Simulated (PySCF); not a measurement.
# C₆H₇NSe: a tour of settings

Aim: see how C₆H₇NSe (`C=Cc1c[se]nc1C`) answers to the choice of functional, basis, grid and SCF options.

Programs: PySCF 2.14.0, with density-fitted response routines of our own. Each step states its level of theory. These are calculated values for one molecule, in the gas phase or a continuum, unless marked as measured. Atoms are numbered from 0 throughout.

## 1. Starting geometry

15 atoms, charge 0, multiplicity 1; geometry from: GFN2-xTB.

Bonds of the start (Å): C0–C1 1.33, C1–C2 1.45, C2–C3 1.37, C3–Se4 1.84, Se4–N5 1.78, N5–C6 1.30, C6–C7 1.49, C6–C2 1.44, C0–H8 1.08, C0–H9 1.08, C1–H10 1.08, C3–H11 1.07, C7–H12 1.09, C7–H13 1.09, C7–H14 1.09.

## 2. Shielding tensors: PBE0/6-31G*

What the job is given:

```
{"job": {"kind": "nmr", "xc": "PBE0", "basis": "6-31G*", "pop": true, "scf": {"conv": 1e-06, "aux": "def2-qzvpp-jkfit"}}, "charge": 0, "multiplicity": 1}
C     -2.232908    -1.106023    -0.174699
C     -0.923208    -0.891275    -0.118213
C     -0.282442     0.408699    -0.065388
C     -0.910710     1.626076    -0.162649
Se     0.305145     2.999320    -0.036642
N      1.601358     1.792945     0.141436
C      1.133977     0.577845     0.103473
C      2.094661    -0.554746     0.245145
H     -2.635132    -2.103641    -0.209021
H     -2.951182    -0.304184    -0.185071
H     -0.249284    -1.737110    -0.102657
H     -1.960245     1.807399    -0.298886
H      3.098149    -0.158916     0.372881
H      1.837398    -1.163245     1.111116
H      2.070009    -1.185155    -0.642737
```

With the program's defaults for keys left out, this is: GIAO PBE0/6-31G* NMR shielding, non-relativistic, gas phase.

Command:

```console
> OMP_NUM_THREADS=1 python probes_run.py task.json out
```

The driver reads the jobs from task.json and runs them one after another.

What it wrote:

```text
final grid: 128920 points
cycle   1  E = -2688.1355039846  dE =  4.779e-01  |g| = 4.503e-01  |ddm| = 4.182e+00
cycle   2  E = -2688.0980691500  dE =  3.743e-02  |g| = 5.934e-01  |ddm| = 1.118e+00
cycle   3  E = -2688.1805669187  dE = -8.250e-02  |g| = 1.557e-01  |ddm| = 7.683e-01
cycle   4  E = -2688.1862683397  dE = -5.701e-03  |g| = 4.549e-02  |ddm| = 1.884e-01
cycle   5  E = -2688.1867673017  dE = -4.990e-04  |g| = 1.810e-02  |ddm| = 7.834e-02
cycle   6  E = -2688.1868587675  dE = -9.147e-05  |g| = 5.459e-03  |ddm| = 2.744e-02
cycle   7  E = -2688.1868648512  dE = -6.084e-06  |g| = 2.030e-03  |ddm| = 7.016e-03
cycle   8  E = -2688.1868658862  dE = -1.035e-06  |g| = 4.443e-04  |ddm| = 2.569e-03
cycle   9  E = -2688.1868659412  dE = -5.499e-08  |g| = 1.548e-04  |ddm| = 6.732e-04
converged SCF energy = -2688.1868659412

GIAO shielding tensors (ppm)
atom      isotropic    diamagn.    paramagn.     s11        s22        s33       span
  0 C       84.577     258.174    -173.597    -10.197     89.300    174.628    184.825
  1 C       74.021     257.906    -183.885    -31.846     83.187    170.721    202.567
  2 C       67.613     247.788    -180.175      3.428     57.088    142.323    138.895
  3 C       47.314     263.525    -216.210    -47.620     37.803    151.761    199.382
  4 Se    1054.585    3000.196   -1945.611    569.656   1196.494   1397.605    827.949
  5 N      -54.974     322.775    -377.750   -265.825    -99.256    200.158    465.982
  6 C       37.490     250.565    -213.075    -31.299     21.180    122.588    153.886
  7 C      175.720     252.944     -77.224    163.830    167.916    195.414     31.585
  8 H       26.948      29.888      -2.940     25.183     25.278     30.383      5.200
  9 H       26.485      32.702      -6.217     23.840     24.771     30.844      7.004
 10 H       25.544      32.996      -7.452     22.025     23.571     31.036      9.011
 11 H       23.609      31.959      -8.350     20.842     21.181     28.803      7.961
 12 H       29.627      29.394       0.232     24.663     29.652     34.566      9.903
 13 H       30.052      30.797      -0.745     25.728     29.402     35.027      9.299
 14 H       30.035      30.740      -0.704     25.760     29.308     35.038      9.278
```

It took 21 s on 1 thread of Arm Neoverse V2, shared host; peak memory 0.68 GiB.

Shifts follow as δ = σ(reference) − σ, with reference shieldings (ppm) from runs at the same level and on the same kind of geometry: 1H TMS 32.41, 13C TMS 196.4, 15N NH3 261.4, 77Se Me2Se 1912. The references are single molecules in the gas phase, so shifts against H2O, NH3, PH3, H3PO4 or CFCl3 are not on the usual liquid scales and can be off by tens of ppm. Atoms listed in one row are averaged.

```csv
atoms,environment,σ (ppm),δ (ppm)
C6,substituted aromatic carbon next to a ring nitrogen,37.5,158.9
C3,aromatic CH next to the ring selenium,47.3,149.1
C2,substituted aromatic carbon,67.6,128.8
C1,alkene CH,74.0,122.4
C0,terminal =CH2 carbon,84.6,111.8
C7,methyl carbon on an aromatic ring,175.7,20.7
H11,hydrogen on an aromatic CH next to the ring selenium,23.61,8.80
H10,hydrogen on an alkene CH,25.54,6.87
H9,hydrogen on a terminal =CH2 carbon,26.48,5.93
H8,hydrogen on a terminal =CH2 carbon,26.95,5.46
"H12, H13, H14",hydrogen on a methyl carbon on an aromatic ring,29.90,2.51
Se4,"selenium bonded to C, N, in a 5-membered ring",1055,857
N5,pyridine-type nitrogen of an azole,-55.0,316.4
```

The run also stored atomic charges by several schemes (e):

| atoms | Mulliken | IAO | Hirshfeld | ESP fit |
| --- | --- | --- | --- | --- |
| C0 | -0.40 | -0.30 | -0.10 | -0.37 |
| C1 | -0.13 | -0.14 | -0.05 | -0.14 |
| C2 | 0.09 | -0.06 | -0.03 | 0.06 |
| C3 | -0.33 | -0.33 | -0.08 | -0.43 |
| Se4 | 0.28 | 0.52 | 0.16 | 0.22 |
| N5 | -0.47 | -0.47 | -0.22 | -0.45 |
| C6 | 0.22 | 0.13 | 0.06 | 0.44 |
| C7 | -0.60 | -0.44 | -0.10 | -0.53 |

Mayer bond orders: C0–C1 1.88, C1–C2 1.12, C2–C3 1.58, C3–Se4 1.16, Se4–N5 1.14, N5–C6 1.61, C6–C7 0.99, C6–C2 1.19.

Ring of atoms C2, C3, Se4, N5, C6: NICS(0) -10.8, NICS(1) -9.5, NICS(1)zz -23.2 ppm (means of both faces).

The fields below are evaluated on a grid from the run's orbitals.

Frontier orbitals at PBE0/6-31G*, with the share of their density that lies nearest to each atom:

```
orbital  energy (eV)                                                      lies on
   HOMO        -6.35  Se4 27 %; C0, C2 about 19 % each; C1, C3, C6 about 8 % each
   LUMO        -1.09                    C3 26 %; Se4 16 %; C0, C2 about 12 % each
```

ELF in a plane through or near 13 of the atoms.

Ten even steps from '0' (0.00) to '9' (1.00):
```
0000000000000000000000000000
0000000000000000000000000000
0000000000000000000000000000
0000000000000000000000000000
0000000000000001000011000000
0000000000000389500499840000
0000000123310799910899981000
0000577556630699844899850000
0004999926430144557626310000
0003999967964479466499740000
0000232015348363611799982000
0000001457746547610069860000
0000027989540362378200000000
0000037997753771699940000000
0000002323246266599950000000
0000000004357232013300000000
0000000015875651000000000000
0000000004788640000000000000
0000000000122100000000000000
0000000000000000000000000000
```
The map spans 11.3 Å across and 11.0 Å up, centred on the molecule. Atoms in the plane (x, y in Å): C0 (2.4, 0.8), C1 (1.0, 0.7), C2 (0.2, -0.4), C3 (0.7, -1.7), Se4 (-0.7, -2.9), N5 (-1.9, -1.5), C6 (-1.2, -0.4), C7 (-2.0, 0.9), H8 (2.9, 1.7), H9 (3.0, -0.1), H10 (0.5, 1.7), H11 (1.7, -2.1), H12 (-3.1, 0.6).

log10 of the density (e/Å³) in the same plane.

Values, 10 rows by 14 columns:
```
-4.0 -4.0 -4.0 -4.0 -4.0 -4.0 -4.0 -4.0 -4.0 -4.0 -4.0 -4.0 -4.0 -4.0
-4.0 -4.0 -4.0 -4.0 -4.0 -4.0 -4.0 -4.0 -4.0 -4.0 -4.0 -4.0 -4.0 -4.0
-4.0 -4.0 -4.0 -3.6 -2.8 -2.8 -3.0 -2.6 -2.6 -2.8 -2.5 -2.8 -3.6 -4.0
-4.0 -3.9 -2.5 -1.7 -0.9 -0.9 -1.5 -0.5 -0.6 -1.1 -0.2 -1.0 -2.4 -4.0
-4.0 -3.0 -1.3  0.0  0.6  0.1 -1.0 -0.3  1.7  0.3  0.3 -0.9 -2.2 -4.0
-4.0 -3.4 -2.0 -1.1 -0.6  1.1  0.3  1.2 -0.1 -0.7  0.0 -0.8 -2.2 -4.0
-4.0 -4.0 -2.5 -1.1  0.4  0.5 -0.5  0.1  0.2 -0.6 -1.7 -2.4 -3.3 -4.0
-4.0 -4.0 -3.2 -1.8 -0.8  0.0  1.5  0.0 -0.4 -0.6 -1.9 -3.5 -4.0 -4.0
-4.0 -4.0 -4.0 -3.1 -1.7 -0.5 -0.1 -0.7 -1.9 -2.7 -3.5 -4.0 -4.0 -4.0
-4.0 -4.0 -4.0 -4.0 -2.9 -2.1 -1.9 -2.3 -3.2 -4.0 -4.0 -4.0 -4.0 -4.0
```
The map spans 11.3 Å across and 11.0 Å up, centred on the molecule. Atoms in the plane (x, y in Å): C0 (2.4, 0.8), C1 (1.0, 0.7), C2 (0.2, -0.4), C3 (0.7, -1.7), Se4 (-0.7, -2.9), N5 (-1.9, -1.5), C6 (-1.2, -0.4), C7 (-2.0, 0.9), H8 (2.9, 1.7), H9 (3.0, -0.1), H10 (0.5, 1.7), H11 (1.7, -2.1), H12 (-3.1, 0.6).

On the surface of density 0.002 e/bohr³ the electrostatic potential runs from -1.62 V near N5 to 1.30 V near H11.

## 3. TDDFT and polarisability: PW91/pcseg-1 in chloroform

Settings changed since step 2:

```diff
@@ -1,2 +1,2 @@
-{"job": {"kind": "nmr", "xc": "PBE0", "basis": "6-31G*", "pop": true, "scf": {"conv": 1e-06, "aux": "def2-qzvpp-jkfit"}}, "charge": 0, "multiplicity": 1}
+{"job": {"kind": "uv", "xc": "PW91", "basis": "pcseg-1", "solvent": "chloroform", "nstates": 6, "ntriplets": 5, "tda": false}, "charge": 0, "multiplicity": 1}
 C     -2.232908    -1.106023    -0.174699
```

Method: TDDFT PW91/pcseg-1, vertical, IEF-PCM chloroform (non-equilibrium linear response), core orbitals frozen in the response.

What it wrote:

```text
coarse grid: 60840 points
cycle   1  E = -2688.7462175446  dE =  1.784e-01  |g| = 5.714e-01  |ddm| = 4.732e+00
cycle   2  E = -2688.5509910006  dE =  1.952e-01  |g| = 9.857e-01  |ddm| = 2.019e+00
cycle   3  E = -2688.8265323605  dE = -2.755e-01  |g| = 2.082e-01  |ddm| = 1.508e+00
cycle   4  E = -2688.8372814048  dE = -1.075e-02  |g| = 7.556e-02  |ddm| = 3.164e-01
cycle   5  E = -2688.8383719853  dE = -1.091e-03  |g| = 4.135e-02  |ddm| = 1.403e-01
cycle   6  E = -2688.8388351173  dE = -4.631e-04  |g| = 1.155e-02  |ddm| = 5.652e-02
cycle   7  E = -2688.8388624353  dE = -2.732e-05  |g| = 4.875e-03  |ddm| = 1.575e-02
cycle   8  E = -2688.8388683938  dE = -5.958e-06  |g| = 1.111e-03  |ddm| = 5.969e-03
final grid: 128920 points
cycle   9  E = -2688.8388680890  dE =  8.686e-07  |g| = 2.196e-03  |ddm| = 4.569e-03
cycle  10  E = -2688.8388625098  dE =  5.579e-06  |g| = 5.117e-03  |ddm| = 7.299e-03
cycle  11  E = -2688.8388692157  dE = -6.706e-06  |g| = 6.940e-04  |ddm| = 5.345e-03
cycle  12  E = -2688.8388693339  dE = -1.182e-07  |g| = 1.624e-04  |ddm| = 8.490e-04
cycle  13  E = -2688.8388693409  dE = -6.975e-09  |g| = 3.463e-05  |ddm| = 2.193e-04
cycle  14  E = -2688.8388693412  dE = -3.142e-10  |g| = 7.203e-06  |ddm| = 4.740e-05
converged SCF energy = -2688.8388693412

Static polarisability (au): isotropic 119.936, principal 54.848 131.698 173.262

Singlet excitations
state   eV       nm        f      main configurations
  1   4.1492    298.8   0.24547   H->L 0.88
  2   4.4972    275.7   0.00035   H-2->L 0.98
  3   4.7773    259.5   0.00060   H->L+2 0.86, H->L+1 0.13
  4   4.8020    258.2   0.01172   H-1->L 0.83
  5   5.1394    241.2   0.17231   H->L+1 0.67, H-3->L 0.15, H->L+2 0.11
  6   5.5686    222.6   0.00047   H-1->L+2 0.85, H-1->L+1 0.12

Triplet excitations (Tamm-Dancoff, eV): 2.9543 3.7182 4.2528 4.2658 4.5327
```

It took 17 s on 1 thread of Arm Neoverse V2, shared host; peak memory 0.78 GiB.

Frontier orbitals and where they lie:

```
orbital     eV                       atoms
 HOMO−3  -7.85   C1 32 %, N5 19 %, C0 18 %
 HOMO−2  -6.67    N5 68 %, Se4 9 %, C6 6 %
 HOMO−1  -6.42  Se4 27 %, C3 27 %, N5 19 %
   HOMO  -5.67  Se4 27 %, C0 26 %, C2 17 %
   LUMO  -2.26  C3 30 %, C0 19 %, Se4 18 %
 LUMO+1  -1.02   C6 26 %, N5 21 %, C0 16 %
 LUMO+2  -0.98   Se4 60 %, N5 16 %, C3 8 %
```

With each of the 6 states as a Gaussian band of 0.4 eV half-width at 1/e, the curve within the window shown has maxima at 298 nm (ε 10,000), 242 nm (ε 7,300) L/(mol cm). Beyond the last state computed it falls off for lack of states. The curve at chosen wavelengths:

```csv
nm,ε (L/mol/cm)
211,263
217,954
222,2125
228,4151
233,5863
239,7121
244,7166
250,6239
255,5169
261,4222
266,4065
272,4746
277,5887
283,7547
288,8808
294,9786
299,9991
305,9498
310,8597
316,7169
321,5880
327,4409
332,3340
338,2300
343,1636
349,1053
```

Further results of this job:

| property | computed |
| --- | --- |
| dipole moment (D) | 2.36 |
| polarisability (Å³) | 17.77 |
| HOMO–LUMO gap (eV) | 3.41 |
| −ε(HOMO) (eV) | 5.67 |

## 4. Nuclear shieldings: B3LYP/pcSseg-1 in acetone

Settings changed since step 3:

```diff
@@ -1,2 +1,2 @@
-{"job": {"kind": "uv", "xc": "PW91", "basis": "pcseg-1", "solvent": "chloroform", "nstates": 6, "ntriplets": 5, "tda": false}, "charge": 0, "multiplicity": 1}
+{"job": {"kind": "nmr", "xc": "B3LYP", "basis": "pcSseg-1", "solvent": "acetone", "pop": true, "grid": 4}, "charge": 0, "multiplicity": 1}
 C     -2.232908    -1.106023    -0.174699
```

Level: GIAO B3LYP/pcSseg-1 NMR shielding, non-relativistic, IEF-PCM acetone.

What it wrote:

```text
coarse grid: 60840 points
cycle   1  E = -2688.8005391800  dE =  2.891e-01  |g| = 8.874e-01  |ddm| = 4.162e+00
cycle   2  E = -2688.7331410237  dE =  6.740e-02  |g| = 9.195e-01  |ddm| = 1.438e+00
cycle   3  E = -2688.8652956668  dE = -1.322e-01  |g| = 2.526e-01  |ddm| = 1.074e+00
cycle   4  E = -2688.8771547724  dE = -1.186e-02  |g| = 1.103e-01  |ddm| = 3.364e-01
cycle   5  E = -2688.8798870486  dE = -2.732e-03  |g| = 2.265e-02  |ddm| = 1.252e-01
cycle   6  E = -2688.8800212807  dE = -1.342e-04  |g| = 7.474e-03  |ddm| = 3.055e-02
cycle   7  E = -2688.8800343914  dE = -1.311e-05  |g| = 1.948e-03  |ddm| = 7.624e-03
cycle   8  E = -2688.8800351337  dE = -7.423e-07  |g| = 9.626e-04  |ddm| = 2.272e-03
final grid: 339672 points
cycle   9  E = -2688.8800083991  dE =  4.144e-07  |g| = 1.676e-03  |ddm| = 3.397e-03
cycle  10  E = -2688.8800067148  dE =  1.684e-06  |g| = 3.075e-03  |ddm| = 3.912e-03
cycle  11  E = -2688.8800091071  dE = -2.392e-06  |g| = 1.879e-04  |ddm| = 2.583e-03
cycle  12  E = -2688.8800091150  dE = -7.857e-09  |g| = 3.207e-05  |ddm| = 1.668e-04
cycle  13  E = -2688.8800091152  dE = -2.251e-10  |g| = 1.134e-05  |ddm| = 4.154e-05
converged SCF energy = -2688.8800091152

GIAO shielding tensors (ppm)
atom      isotropic    diamagn.    paramagn.     s11        s22        s33       span
  0 C       60.199     254.061    -193.862    -48.849     66.485    162.960    211.809
  1 C       46.352     252.020    -205.667    -73.352     55.980    156.430    229.782
  2 C       40.510     257.186    -216.676    -30.629     29.114    123.044    153.673
  3 C       17.529     251.731    -234.202    -88.016      5.741    134.863    222.879
  4 Se     742.268    2998.498   -2256.230    198.346    938.552   1089.905    891.560
  5 N      -81.623     334.009    -415.632   -290.860   -136.208    182.198    473.058
  6 C        6.053     253.773    -247.720    -68.618    -14.475    101.252    169.869
  7 C      159.107     246.549     -87.442    144.715    149.345    183.260     38.545
  8 H       26.108      28.842      -2.734     24.124     24.629     29.572      5.448
  9 H       25.546      32.315      -6.769     23.080     23.591     29.967      6.888
 10 H       24.777      32.949      -8.172     21.536     22.872     29.923      8.387
 11 H       22.343      32.678     -10.334     19.135     20.025     27.870      8.735
 12 H       28.920      27.148       1.772     24.066     28.945     33.749      9.683
 13 H       29.083      29.301      -0.218     24.899     27.935     34.415      9.516
 14 H       29.045      29.175      -0.130     24.893     27.820     34.422      9.530
```

Run time: 40 s. Hardware: 1 thread of Arm Neoverse V2, shared host; peak memory 1.1 GiB.

This run: δ C6 176.7, C3 165.3, C2 142.3, C1 136.4, H11 9.47, H10 7.03 ppm.

[end of part 1 of 2]
